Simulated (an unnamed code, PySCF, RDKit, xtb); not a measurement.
# CH5Cl2InO: ranking a sample of isomers, part 2 of 2

A sample of isomers of CH5Cl2InO is drawn. Aim: find which of them has the lowest free energy at 298.15 K, then its properties. The sample is small against all isomers, and the most stable one of this formula need not be in it. One structure proposed beforehand is put among the starts (marked given), to see whether the search confirms or beats it.

xtb, the unnamed code and PySCF; isolated molecules.

**9. Thermal terms of the finalists**

As xtb prints them, at 298.15 K, with its own treatment of low modes:

| label | SMILES | spin | lowest mode (cm⁻¹) | zero-point (kcal/mol) | G − E (kcal/mol) |
| --- | --- | --- | --- | --- | --- |
| c699a | [CH3][In]([OH2])([Cl])[Cl] ‡ | singlet | 13 | 36.3 | 11.9 |
| c681b | [CH3][OH][InH]([Cl])[Cl] ‡ | singlet | 22 | 36.2 | 12.5 |

‡ marks the bonded skeleton alone, with all bonds drawn single: no Lewis structure was assigned that passes a check against the bond lengths.

**10. The final energy**

Each finalist gets a single point at CCSD(T)/def2-SVP + MP2/def2-TZVPP - MP2/def2-SVP.

c699a, CCSD(T)/def2-SVP:

File input.yaml:

```yaml
crystal:
  periodic: [false, false, false]
  atoms:
    - {symbol: C, position_ang: [-1.800623, -0.440616, 0.467975]}
    - {symbol: Cl, position_ang: [0.742452, -0.086295, -2.595902]}
    - {symbol: Cl, position_ang: [0.855740, 2.534835, 0.276319]}
    - {symbol: In, position_ang: [-0.084872, 0.457229, -0.425854]}
    - {symbol: O, position_ang: [1.931713, -0.446178, 0.329777]}
    - {symbol: H, position_ang: [-2.556952, 0.330481, 0.665549]}
    - {symbol: H, position_ang: [-1.493875, -0.904830, 1.415485]}
    - {symbol: H, position_ang: [-2.211129, -1.203819, -0.205903]}
    - {symbol: H, position_ang: [2.331345, -0.670035, -0.527839]}
    - {symbol: H, position_ang: [2.369203, 0.378128, 0.603293]}
basis:
  gaussian: {orbitals: def2-SVP}
correlation: {method: ccsd_t, frozen_orbitals: {O: 1, In: 4, H: 0, Cl: 5, C: 1}}
```

On the command line:

```console
$ dft run input.yaml --threads 2 --pin off --max-ram 5220MiB --events-out events.jsonl --progress --plain --runs-dir runs
```

The log of the run (excerpt; [...] marks lines left out):

```text
Warning: RAYON_NUM_THREADS=2 ignored (pool sized by the plan → 2); use --threads N
Functional definition: HF
  name "HF"
[...]
1194 factors; integrals over basis functions are off by at most 1.2e-3 eV
[...]
mean field -33296.05956429 eV, -1223.6076201079 hartree, gradient 2.6e-6 eV, S^2 0.000000; 0 other end points of the search recorded, 0 dependent functions left out
16 core orbitals not correlated: weight in the atoms' cores, before any rotation towards them, 1.000 or more for the frozen orbitals, at most 0.000 for the correlated occupied ones
reference -33296.05956429 eV, -1223.6076201079 hartree; 21, 21 occupied and 78, 78 virtual orbitals, 1194 factors
second order -19.01724723 eV of doubles, -0.00000000 eV of singles
cycle   1  -19.91938832 eV  change   -9.0e-1 eV  update   8.7e-2
[...]
cycle   8  -20.42018562 eV  change   -9.1e-6 eV  update   2.3e-5
perturbative correction -0.47076677 eV, -0.0173003598 hartree
Total energy: -33316.95051669 eV, -1224.3753484481 hartree
```

It took 22 s on 2 threads of Intel Xeon Platinum 8259CL at 2.50GHz (Skylake/Cascade Lake), shared host; peak memory 0.63 GiB.

**11. c699a at MP2/def2-TZVPP**

File input.yaml:

```yaml
crystal:
  periodic: [false, false, false]
  atoms:
    - symbol: C
      position_ang: [-1.800623, -0.440616, 0.467975]
    - symbol: Cl
      position_ang: [0.742452, -0.086295, -2.595902]
    - symbol: Cl
      position_ang: [0.855740, 2.534835, 0.276319]
    - symbol: In
      position_ang: [-0.084872, 0.457229, -0.425854]
    - symbol: O
      position_ang: [1.931713, -0.446178, 0.329777]
    - symbol: H
      position_ang: [-2.556952, 0.330481, 0.665549]
    - symbol: H
      position_ang: [-1.493875, -0.904830, 1.415485]
    - symbol: H
      position_ang: [-2.211129, -1.203819, -0.205903]
    - symbol: H
      position_ang: [2.331345, -0.670035, -0.527839]
    - symbol: H
      position_ang: [2.369203, 0.378128, 0.603293]
basis:
  gaussian:
    orbitals: def2-TZVPP
total_charge: 0
magnetization:
  spin_polarized: false
correlation:
  method: mp2
  frozen_orbitals: {O: 1, In: 4, H: 0, Cl: 5, C: 1}
```

On the command line:

```console
$ dft run input.yaml --threads 2 --pin off --max-ram 5220MiB --events-out events.jsonl --progress --plain --runs-dir runs
```

The log of the run:

```text
Warning: RAYON_NUM_THREADS=2 ignored (pool sized by the plan → 2); use --threads N
[... 2 set-up lines as earlier in the session ...]
  exchange = exact_x
  correlation = 0
1748 factors; integrals over basis functions are off by at most 9.2e-4 eV
mean field evaluation 1: about -33305.0610 eV, gradient 4.0e1 eV
mean field evaluation 2: about -33305.1287 eV, gradient 4.0e1 eV
mean field evaluation 4: about -33308.5393 eV, gradient 3.3e0 eV
mean field evaluation 8: about -33308.5819 eV, gradient 2.5e-1 eV
mean field -33308.58212854 eV, -1224.0678158560 hartree, gradient 1.8e-6 eV, S^2 0.000000; 0 other end points of the search recorded, 0 dependent functions left out
16 core orbitals not correlated: weight in the atoms' cores, before any rotation towards them, 1.000 or more for the frozen orbitals, at most 0.000 for the correlated occupied ones
reference -33308.58212854 eV, -1224.0678158560 hartree; 21, 21 occupied and 229, 229 virtual orbitals, 1748 factors
second order -30.00725840 eV of doubles, -0.00000000 eV of singles
Total energy: -33338.58938694 eV, -1225.1705622626 hartree
```

It took 15 s on 2 threads of Intel Xeon Platinum 8259CL at 2.50GHz (Skylake/Cascade Lake), shared host; peak memory 0.74 GiB.

**12. c681b at CCSD(T)/def2-SVP**

File input.yaml:

```yaml
crystal:
  periodic: [false, false, false]
  atoms:
    - {symbol: C, position_ang: [-1.249712, -0.544267, 1.331160]}
    - {symbol: Cl, position_ang: [-0.505673, 1.396129, -1.531187]}
    - {symbol: Cl, position_ang: [-3.639524, -0.852794, -2.136574]}
    - {symbol: In, position_ang: [-1.256155, -0.801140, -1.977773]}
    - {symbol: O, position_ang: [-1.727266, -1.302372, 0.224465]}
    - {symbol: H, position_ang: [-1.738275, -0.884736, 2.256084]}
    - {symbol: H, position_ang: [-0.171282, -0.729532, 1.412968]}
    - {symbol: H, position_ang: [-1.412124, 0.533833, 1.181917]}
    - {symbol: H, position_ang: [-2.695578, -1.235930, 0.152449]}
    - {symbol: H, position_ang: [-0.266370, -2.014360, -2.649336]}
basis:
  gaussian:
    orbitals: def2-SVP
correlation:
  method: ccsd_t
  frozen_orbitals: {O: 1, In: 4, H: 0, Cl: 5, C: 1}
```

On the command line:

```console
$ dft run input.yaml --threads 2 --pin off --max-ram 5220MiB --events-out events.jsonl --progress --plain --runs-dir runs
```

The log of the run (excerpt; [...] marks lines left out):

```text
Warning: RAYON_NUM_THREADS=2 ignored (pool sized by the plan → 2); use --threads N
[... 2 set-up lines as earlier in the session ...]
[...]
1191 factors; integrals over basis functions are off by at most 1.5e-3 eV
[...]
mean field -33295.53174053 eV, -1223.5882229427 hartree, gradient 3.3e-6 eV, S^2 0.000000; 0 other end points of the search recorded, 0 dependent functions left out
16 core orbitals not correlated: weight in the atoms' cores, before any rotation towards them, 1.000 or more for the frozen orbitals, at most 0.000 for the correlated occupied ones
reference -33295.53174053 eV, -1223.5882229427 hartree; 21, 21 occupied and 78, 78 virtual orbitals, 1191 factors
second order -18.75811862 eV of doubles, -0.00000000 eV of singles
cycle   1  -19.72690673 eV  change   -9.7e-1 eV  update   9.1e-2
[...]
cycle   8  -20.27339484 eV  change   -5.5e-6 eV  update   2.8e-5
perturbative correction -0.45800533 eV, -0.0168313854 hartree
Total energy: -33316.26314070 eV, -1224.3500878467 hartree
```

It took 25 s on 2 threads of Intel Xeon Platinum 8259CL at 2.50GHz (Skylake/Cascade Lake), shared host; peak memory 0.63 GiB.

**13. Free energies and the winner**

Energies in kcal/mol from c699a; G adds the thermal terms to the CCSD(T)/def2-SVP + MP2/def2-TZVPP - MP2/def2-SVP energy.

| label | SMILES | spin | PBE0-D4/def2-SVP | HF/def2-SVP | MP2/def2-SVP | CCSD(T)/def2-SVP + MP2/def2-TZVPP - MP2/def2-SVP | G | share at equilibrium | T1 |
| --- | --- | --- | --- | --- | --- | --- | --- | --- | --- |
| c699a | [CH3][In]([OH2])([Cl])[Cl] ‡ | singlet | 0.0 | 0.0 | 0.0 | 0.0 | 0.0 | 100.0 % | 0.009 |
| c681b | [CH3][OH][InH]([Cl])[Cl] ‡ | singlet | 16.1 | 12.2 | 18.1 | 20.1 | 20.8 | < 0.1 % | 0.009 |

‡ marks the bonded skeleton alone, with all bonds drawn single: no Lewis structure was assigned that passes a check against the bond lengths.

Lowest found: c699a, `[CH3][In]([OH2])([Cl])[Cl]` ‡, a singlet. Bond lengths: C1–In4 2.133 Å, Cl2–In4 2.385 Å, Cl3–In4 2.386 Å, In4–O5 2.335 Å, C1–H6 1.098 Å, C1–H7 1.099 Å, C1–H8 1.098 Å, O5–H9 0.972 Å, O5–H10 0.972 Å. Some angles: C1–In4–Cl2 124.4°, C1–In4–Cl3 124.1°, C1–In4–O5 113.3°, Cl2–In4–Cl3 109.2°, Cl2–In4–O5 84.6°, Cl3–In4–O5 84.3°, In4–C1–H6 109.5°, In4–C1–H7 108.3°, In4–C1–H8 109.6°, In4–O5–H9 99.1°.

```xyz
10

C    -1.8006   -0.4406    0.4680
Cl    0.7425   -0.0863   -2.5959
Cl    0.8557    2.5348    0.2763
In   -0.0849    0.4572   -0.4259
O     1.9317   -0.4462    0.3298
H    -2.5570    0.3305    0.6655
H    -1.4939   -0.9048    1.4155
H    -2.2111   -1.2038   -0.2059
H     2.3313   -0.6700   -0.5278
H     2.3692    0.3781    0.6033
```

‡ marks the bonded skeleton alone, with all bonds drawn single: no Lewis structure was assigned that passes a check against the bond lengths.

**14. Density, orbitals and dipole (PBE0/def2-SVPD)**

File input.yaml:

```yaml
crystal:
  periodic: [false, false, false]
  atoms:
    - {symbol: C, position_ang: [-1.800623, -0.440616, 0.467975]}
    - {symbol: Cl, position_ang: [0.742452, -0.086295, -2.595902]}
    - {symbol: Cl, position_ang: [0.855740, 2.534835, 0.276319]}
    - {symbol: In, position_ang: [-0.084872, 0.457229, -0.425854]}
    - {symbol: O, position_ang: [1.931713, -0.446178, 0.329777]}
    - {symbol: H, position_ang: [-2.556952, 0.330481, 0.665549]}
    - {symbol: H, position_ang: [-1.493875, -0.904830, 1.415485]}
    - {symbol: H, position_ang: [-2.211129, -1.203819, -0.205903]}
    - {symbol: H, position_ang: [2.331345, -0.670035, -0.527839]}
    - {symbol: H, position_ang: [2.369203, 0.378128, 0.603293]}
basis:
  gaussian:
    orbitals: def2-SVPD
hamiltonian:
  xc: pbe0
output:
  forces: true
  orbitals: {seedname: orbitals}
```

On the command line:

```console
$ dft run input.yaml --threads 2 --pin off --max-ram 5220MiB --events-out events.jsonl --progress --plain --runs-dir runs
```

The log of the run (excerpt; [...] marks lines left out):

```text
Warning: RAYON_NUM_THREADS=2 ignored (pool sized by the plan → 2); use --threads N
[... 2 set-up lines as earlier in the session ...]
[...]
1734 factors; integrals over basis functions are off by at most 1.1e-3 eV
[...]
mean field -33367.06746883 eV, -1226.2171124688 hartree, gradient 2.5e-5 eV, S^2 0.000000; 0 other end points of the search recorded, 0 dependent functions left out
[...]
reference -33367.06751420 eV, -1226.2171141362 hartree; 37, 37 occupied and 132, 132 virtual orbitals, 1734 factors
Total energy: -33367.06751420 eV, -1226.2171141362 hartree
Atom 0 at    -1.800623    -0.440616     0.467975 Å, force    -0.006122     0.003692    -0.012263 eV/Å
Atom 1 at     0.742452    -0.086295    -2.595902 Å, force     0.048247    -0.041386    -0.153024 eV/Å
Atom 2 at     0.855740     2.534835     0.276319 Å, force     0.051037     0.142666     0.052291 eV/Å
Atom 3 at    -0.084872     0.457229    -0.425854 Å, force    -0.195634    -0.076471     0.075492 eV/Å
Atom 4 at     1.931713    -0.446178     0.329777 Å, force     0.151830     0.133835    -0.135203 eV/Å
Atom 5 at    -2.556952     0.330481     0.665549 Å, force     0.010983    -0.029853     0.011532 eV/Å
Atom 6 at    -1.493875    -0.904830     1.415485 Å, force    -0.032777     0.011114    -0.017875 eV/Å
Atom 7 at    -2.211129    -1.203819    -0.205903 Å, force     0.008962     0.015819     0.027464 eV/Å
Atom 8 at     2.331345    -0.670035    -0.527839 Å, force    -0.018479    -0.052133     0.104523 eV/Å
Atom 9 at     2.369203     0.378128     0.603293 Å, force    -0.018047    -0.107283     0.047064 eV/Å
Dipole moment:    -0.055487    -0.459093     0.421148 e Å
```

Wall time 12 s (2 threads of Intel Xeon Platinum 8259CL at 2.50GHz (Skylake/Cascade Lake), shared host); peak memory 0.56 GiB.

**15. Electronic excitations (TD-PBE0/def2-SVPD)**

An in-house driver calls PySCF's response routines at TD-PBE0/def2-SVPD; it has no typed input.

The log of the run:

```text
coarse grid: 43440 points
cycle   1  E = -1225.0491522111  dE = -2.052e+01  |g| = 2.216e+00  |ddm| = 1.504e+01
cycle   2  E = -1223.7031997211  dE =  1.346e+00  |g| = 3.684e+00  |ddm| = 1.096e+01
cycle   3  E = -1226.2090280411  dE = -2.506e+00  |g| = 1.570e-01  |ddm| = 6.231e+00
cycle   4  E = -1226.2148405648  dE = -5.813e-03  |g| = 8.800e-02  |ddm| = 3.845e-01
cycle   5  E = -1226.2170268489  dE = -2.186e-03  |g| = 1.911e-02  |ddm| = 1.281e-01
cycle   6  E = -1226.2171066063  dE = -7.976e-05  |g| = 6.694e-03  |ddm| = 2.795e-02
cycle   7  E = -1226.2171162526  dE = -9.646e-06  |g| = 1.508e-03  |ddm| = 7.304e-03
final grid: 86816 points
cycle   8  E = -1226.2171328631  dE =  8.386e-08  |g| = 1.814e-03  |ddm| = 5.433e-03
cycle   9  E = -1226.2171322066  dE =  6.566e-07  |g| = 2.562e-03  |ddm| = 4.480e-03
cycle  10  E = -1226.2171336077  dE = -1.401e-06  |g| = 2.115e-04  |ddm| = 2.506e-03
cycle  11  E = -1226.2171336173  dE = -9.572e-09  |g| = 3.114e-05  |ddm| = 2.961e-04
cycle  12  E = -1226.2171336175  dE = -2.481e-10  |g| = 4.429e-06  |ddm| = 5.198e-05
converged SCF energy = -1226.2171336175

Static polarisability (au): isotropic 85.372, principal 71.289 90.084 94.743

Singlet excitations
state   eV       nm        f      main configurations
  1   5.9471    208.5   0.04135   H-1->L 0.95
  2   6.0165    206.1   0.15363   H->L 0.86, H-4->L 0.10
  3   6.1102    202.9   0.00055   H-2->L 0.97
  4   6.2831    197.3   0.04687   H-3->L 0.96
  5   6.7629    183.3   0.01414   H->L+1 0.95
  6   6.9086    179.5   0.00215   H-1->L+1 0.96
  7   6.9544    178.3   0.19902   H-4->L 0.77, H->L 0.09
  8   7.0978    174.7   0.03175   H-2->L+1 0.58, H-5->L 0.40

Triplet excitations (Tamm-Dancoff, eV): 5.1940 5.5836 5.8319
```

The roots found:

| excited state | energy (eV) | strength |
| --- | --- | --- |
| 1 | 5.947 | 0.0413 |
| 2 | 6.016 | 0.1536 |
| 3 | 6.110 | 0.0006 |
| 4 | 6.283 | 0.0469 |
| 5 | 6.763 | 0.0141 |
| 6 | 6.909 | 0.0022 |
| 7 | 6.954 | 0.1990 |
| 8 | 7.098 | 0.0318 |

**16. The cation at the same geometry (PBE0/def2-SVPD)**

input.yaml: that of step 14 with these lines changed.

```diff
@@ -14,8 +14,5 @@
 basis:
-  gaussian:
-    orbitals: def2-SVPD
-hamiltonian:
-  xc: pbe0
-output:
-  forces: true
-  orbitals: {seedname: orbitals}
+  gaussian: {orbitals: def2-SVPD}
+total_charge: 1
+magnetization: {spin_polarized: true, initial_magnetization: 1}
+hamiltonian: {xc: pbe0}
```

On the command line:

```console
$ dft run input.yaml --threads 2 --pin off --max-ram 5220MiB --events-out events.jsonl --progress --plain --runs-dir runs
```

The log of the run:

```text
Warning: RAYON_NUM_THREADS=2 ignored (pool sized by the plan → 2); use --threads N
[... 2 set-up lines as earlier in the session ...]
  parameter a = 0.25
  parameter kappa = 0.804
  parameter beta = 0.06672455060314922
  exchange = (1 - a)*pbe_x(kappa = kappa, mu = beta*pi^2/3) + a*exact_x
  correlation = pbe_c(beta = beta)
1661 factors; their error is unknown
mean field evaluation 1: about -33342.9563 eV, gradient 5.7e1 eV
mean field evaluation 2: about -33310.1141 eV, gradient 9.5e1 eV
mean field evaluation 4: about -33356.0507 eV, gradient 6.0e0 eV
mean field evaluation 8: about -33356.2561 eV, gradient 3.9e-1 eV
mean field evaluation 16: about -33356.4101 eV, gradient 5.4e-1 eV
mean field evaluation 32: about -33356.4533 eV, gradient 4.4e0 eV
mean field -33356.80048614 eV, -1225.8398078143 hartree, gradient 1.7e-5 eV, S^2 0.762868; 6 other end points of the search recorded, 0 dependent functions left out
reference -33356.80053486 eV, -1225.8398096047 hartree; 37, 36 occupied and 132, 133 virtual orbitals, 1661 factors
Total energy: -33356.80053486 eV, -1225.8398096047 hartree
```

Wall time 41 s (2 threads of Intel Xeon Platinum 8259CL at 2.50GHz (Skylake/Cascade Lake), shared host); peak memory 0.79 GiB.

Difference from the parent: 10.27 eV.

**17. The anion at the same geometry (PBE0/def2-SVPD)**

input.yaml: that of step 16 with these lines changed.

```diff
@@ -15,4 +15,5 @@
   gaussian: {orbitals: def2-SVPD}
-total_charge: 1
 magnetization: {spin_polarized: true, initial_magnetization: 1}
-hamiltonian: {xc: pbe0}
+scf: {lower_state_search: off}
+total_charge: -1
+hamiltonian: {xc: {name: PBE0}}
```

On the command line:

```console
$ dft run input.yaml --threads 2 --pin off --max-ram 5220MiB --events-out events.jsonl --progress --plain --runs-dir runs
```

The log of the run (excerpt; [...] marks lines left out):

```text
Warning: RAYON_NUM_THREADS=2 ignored (pool sized by the plan → 2); use --threads N
[... 2 set-up lines as earlier in the session ...]
[...]
1661 factors; their error is unknown
[...]
mean field -33367.10716034 eV, -1226.2185711048 hartree, gradient 4.7e-6 eV, S^2 0.751650; 0 other end points of the search recorded, 0 dependent functions left out
reference -33367.10720261 eV, -1226.2185726582 hartree; 38, 37 occupied and 131, 132 virtual orbitals, 1661 factors
Total energy: -33367.10720261 eV, -1226.2185726582 hartree
Checks for a lower state left out: stability, starts, cluster_reference, orbital_swaps, neighbouring_geometries, increment
```

Wall time 12 s (2 threads of Intel Xeon Platinum 8259CL at 2.50GHz (Skylake/Cascade Lake), shared host); peak memory 0.64 GiB.

Parent less the species with the added electron: 0.04 eV.

**18. The triplet at the same geometry (PBE0/def2-SVPD)**

File input.yaml:

```yaml
crystal:
  periodic: [false, false, false]
  atoms:
    - symbol: C
      position_ang: [-1.800623, -0.440616, 0.467975]
    - symbol: Cl
      position_ang: [0.742452, -0.086295, -2.595902]
    - symbol: Cl
      position_ang: [0.855740, 2.534835, 0.276319]
    - symbol: In
      position_ang: [-0.084872, 0.457229, -0.425854]
    - symbol: O
      position_ang: [1.931713, -0.446178, 0.329777]
    - symbol: H
      position_ang: [-2.556952, 0.330481, 0.665549]
    - symbol: H
      position_ang: [-1.493875, -0.904830, 1.415485]
    - symbol: H
      position_ang: [-2.211129, -1.203819, -0.205903]
    - symbol: H
      position_ang: [2.331345, -0.670035, -0.527839]
    - symbol: H
      position_ang: [2.369203, 0.378128, 0.603293]
basis:
  gaussian: {orbitals: def2-SVPD}
hamiltonian: {xc: pbe0}
magnetization: {spin_polarized: true, initial_magnetization: 2}
```

On the command line:

```console
$ dft run input.yaml --threads 2 --pin off --max-ram 5220MiB --events-out events.jsonl --progress --plain --runs-dir runs
```

The log of the run (excerpt; [...] marks lines left out):

```text
Warning: RAYON_NUM_THREADS=2 ignored (pool sized by the plan → 2); use --threads N
[... 7 set-up lines as earlier in the session ...]
1661 factors; their error is unknown
mean field evaluation 1: about -33351.4911 eV, gradient 4.6e1 eV
mean field evaluation 2: about -33331.2210 eV, gradient 7.4e1 eV
mean field evaluation 4: about -33359.1797 eV, gradient 1.7e1 eV
mean field evaluation 8: about -33361.5889 eV, gradient 9.9e-1 eV
mean field evaluation 16: about -33361.8200 eV, gradient 1.3e-2 eV
mean field evaluation 32: about -33361.8200 eV, gradient 1.3e-5 eV
mean field -33361.82002124 eV, -1226.0242723269 hartree, gradient 1.3e-5 eV, S^2 2.007926; 6 other end points of the search recorded, 0 dependent functions left out
reference -33361.82007921 eV, -1226.0242744572 hartree; 38, 36 occupied and 131, 133 virtual orbitals, 1661 factors
Total energy: -33361.82007921 eV, -1226.0242744572 hartree
```

Wall time 33 s (2 threads of Intel Xeon Platinum 8259CL at 2.50GHz (Skylake/Cascade Lake), shared host); peak memory 0.76 GiB.

It lies 5.25 eV above the singlet.

**19. What came out**

The summary covers parts 1 to 2.

```
                                           quantity                                                                             value
                             lowest structure found                                             [CH3][In]([OH2])([Cl])[Cl] ‡, singlet
                                      next finalist                    [CH3][OH][InH]([Cl])[Cl] ‡, singlet, 20.8 kcal/mol higher in G
          share at equilibrium, among the finalists                                                                           100.0 %
                                             funnel  9 starts, 8 minima at GFN2-xTB, 6 screening runs, 1 rescued, 4 relaxed, 2 ranked
                     dipole moment (PBE0/def2-SVPD)                                                                            3.00 D
                       HOMO energy (PBE0/def2-SVPD)                                                                          -8.43 eV
                       LUMO energy (PBE0/def2-SVPD)                                                                          -1.39 eV
                     HOMO–LUMO gap (PBE0/def2-SVPD)                                                                           7.04 eV
              lowest excitation (TD-PBE0/def2-SVPD)                                                               5.95 eV (f = 0.041)
       strongest of the states computed, same level                                                               6.95 eV (f = 0.199)
lowest triplet excitation, same level, Tamm-Dancoff                                                                           5.19 eV
                         vertical ionisation energy                                                                          10.27 eV
                         vertical electron affinity                                                                           0.04 eV
                      vertical triplet less singlet                                                                          +5.25 eV
```

**Reading.** `[CH3][In]([OH2])([Cl])[Cl]` ‡ comes out lowest. The margin of 20.8 kcal/mol over the next finalist is beyond the usual error of the last level; it says nothing of structures that weren't ranked. PBE0-D4/def2-SVP, HF/def2-SVP and MP2/def2-SVP already put its bonding pattern lowest among the structures in one piece. Spin-orbit coupling, which matters for elements this heavy, is left out. The structure proposed beforehand is the winner. The search is not exhaustive (a finite list of starts, one conformer a finalist), so a lower isomer can't be ruled out. Only 5 drawn patterns were tried, so whole families of isomers are missing, and the result ranks this sample alone. The lowest isomer need not be the one that is made and kept in a bottle, which depends on barriers.

‡ marks the bonded skeleton alone, with all bonds drawn single: no Lewis structure was assigned that passes a check against the bond lengths.
